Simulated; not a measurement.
# YbSe4: from a guess to a relaxed structure

The task: take a trial cell of YbSe4 to zero force and stress.

Computed with an electronic-structure code (DFT PBE, scalar-relativistic, plane waves, PAW, unless a step's input says otherwise).

**1. The structure to begin with**

Symmetry: Fm-3m, No. 225, cubic system. Conventional cell: a = 10.186 Å, b = 10.186 Å, c = 10.186 Å, α = 90.00°, β = 90.00°, γ = 90.00°. Around Yb (site symmetry m-3m) lie 24 Se at 4.16 Å. Yb (site symmetry m-3m) has 8 Se at 2.76 Å as nearest neighbours. Se (site symmetry 3m) is surrounded by 3 Se at 2.70 Å and 1 Yb at 2.76 Å.

Coordinates:

```
CELL_PARAMETERS angstrom
0.00000 5.09308 5.09308
5.09308 0.00000 5.09308
5.09308 5.09308 0.00000
ATOMIC_POSITIONS crystal
Yb 0.00000 0.00000 0.00000
Yb 0.50000 0.50000 0.50000
Se 0.65617 0.65617 0.65617
Se 0.65617 0.65617 0.03148
Se 0.65617 0.03148 0.65617
Se 0.03148 0.65617 0.65617
Se 0.34383 0.34383 0.96852
Se 0.34383 0.34383 0.34383
Se 0.34383 0.96852 0.34383
Se 0.96852 0.34383 0.34383
```

Recipe of the guess: random cell by space group and Wyckoff sites (Fm-3m, No. 225). Its size is a rough estimate.

**2. A first look at the guess**

input.yaml reads:

```yaml
crystal:
  lattice:
    - [0.0, 5.09307664, 5.09307664]
    - [5.09307664, 0.0, 5.09307664]
    - [5.09307664, 5.09307664, 0.0]
  atoms:
    - { symbol: Yb, position: [0.0, 0.0, 0.0], spin: 1.0 }
    - { symbol: Yb, position: [0.5, 0.5, 0.5], spin: 1.0 }
    - { symbol: Se, position: [0.65617444, 0.65617444, 0.65617444] }
    - { symbol: Se, position: [0.65617444, 0.65617444, 0.03147667] }
    - { symbol: Se, position: [0.65617444, 0.03147667, 0.65617444] }
    - { symbol: Se, position: [0.03147667, 0.65617444, 0.65617444] }
    - { symbol: Se, position: [0.34382556, 0.34382556, 0.96852333] }
    - { symbol: Se, position: [0.34382556, 0.34382556, 0.34382556] }
    - { symbol: Se, position: [0.34382556, 0.96852333, 0.34382556] }
    - { symbol: Se, position: [0.96852333, 0.34382556, 0.34382556] }
basis:
  ecutwfc: 420
kpoints:
  mp_grid: { grid: [4, 4, 4] }
hamiltonian:
  xc: pbe
scf:
  occupations: { method: gaussian, width: 0.1 }
  lower_state_search: "off"
output:
  forces: true
  stress: true
  eigenvalues: true
  populations: true
magnetization:
  spin_polarized: true
```

The run is started by

```sh
$ dft run input.yaml --threads 1 --pin off --max-ram 2560MiB --backend cpu --events-out ev --progress --plain --runs-dir out
```

What it wrote (excerpt; [...] marks lines left out):

```text
Warning: RAYON_NUM_THREADS=1 ignored (pool sized by the plan → 1); use --threads N
Yb: projections on atomic orbitals take those of the free atom [Kr 4d10] 4f14 5s2 5p6 5d0 6s2, of charge +0.00 (hamiltonian.pseudopotentials.projection_atoms); the dataset's partial waves leave at most 1.5e-4 of an orbital's norm unspanned inside its sphere
[...]
Pseudopotentials: kind: paw
Pseudopotential: Yb, paw, valence charge 24, recommended cutoff 420 eV (normal), Yb.paw
Pseudopotential: Se, paw, valence charge 16, recommended cutoff 420 eV (normal), Se.paw
Functional definition: PBE
[...]
Crystal: 10 atoms, lattice volume = 264.223 Å³
Basis set: ecut = 420 eV, 5065 PW (Γ), exchange–correlation on 100×100×100 points (8 copies of the dense FFT grid, shifted against one another)
[...]
WARN: the starting moments were not kept: the SCF closed with an absolute magnetisation of 4.1e-6 μB, where they sum to 2 μB in size (2 sites). That is at most 0.1 of that sum. Measured as dr2_m measures the in/out step, that magnetisation stands 1.2e-11 eV from none, at or under the [...]
  atom   5  Se     0.53724920    -0.53724920     0.53724920
  atom   6  Se    -0.53724920     0.53724920     0.53724920
  atom   7  Se    -0.53724920    -0.53724920     0.53724920
  atom   8  Se     0.53724920     0.53724920     0.53724920
[...]
--- Stress (GPa, compression-positive) ---
        4.364263       0.000000      -0.000000
        0.000000       4.364263       0.000000
       -0.000000      -0.000000       4.364263
  P = ⅓ Tr σ = 4.3643 GPa (43.643 kbar)
--- Band table (eV; the first three rows and the last of 16) ---
[...]
--- Löwdin populations: 10 sites ---
  site symbol       q [e]    m [muB]
     0     Yb     23.3602    -0.0000
     1     Yb     24.6592     0.0000
     2     Se     15.9418    -0.0000
     3     Se     15.9418    -0.0000
     4     Se     15.9418    -0.0000
     5     Se     15.9418    -0.0000
     6     Se     15.9418    -0.0000
     7     Se     15.9418    -0.0000
     8     Se     15.9418    -0.0000
     9     Se     15.9418    -0.0000
  spilling = 0.002535 (of n_electrons = 176.000000)
```

It took 83 s on 1 thread of Intel Xeon 6975P-C (Granite Rapids), shared host; peak memory 0.89 GiB.

By site:

```tsv
atom	Löwdin electrons
Yb1	23.36
Yb2	24.66
Se3	15.94
Se4	15.94
Se5	15.94
Se6	15.94
Se7	15.94
Se8	15.94
Se9	15.94
Se10	15.94
```

The Löwdin counts miss 0.45 of the 176 electrons, which the atomic orbitals do not span, so they are no charges.

From the probe: pressure 4.4 GPa, largest force 0.93 eV/Å, gap on this mesh none (metal). A cheap, loose relaxation comes first.

(Continued in part 2 of 3.)
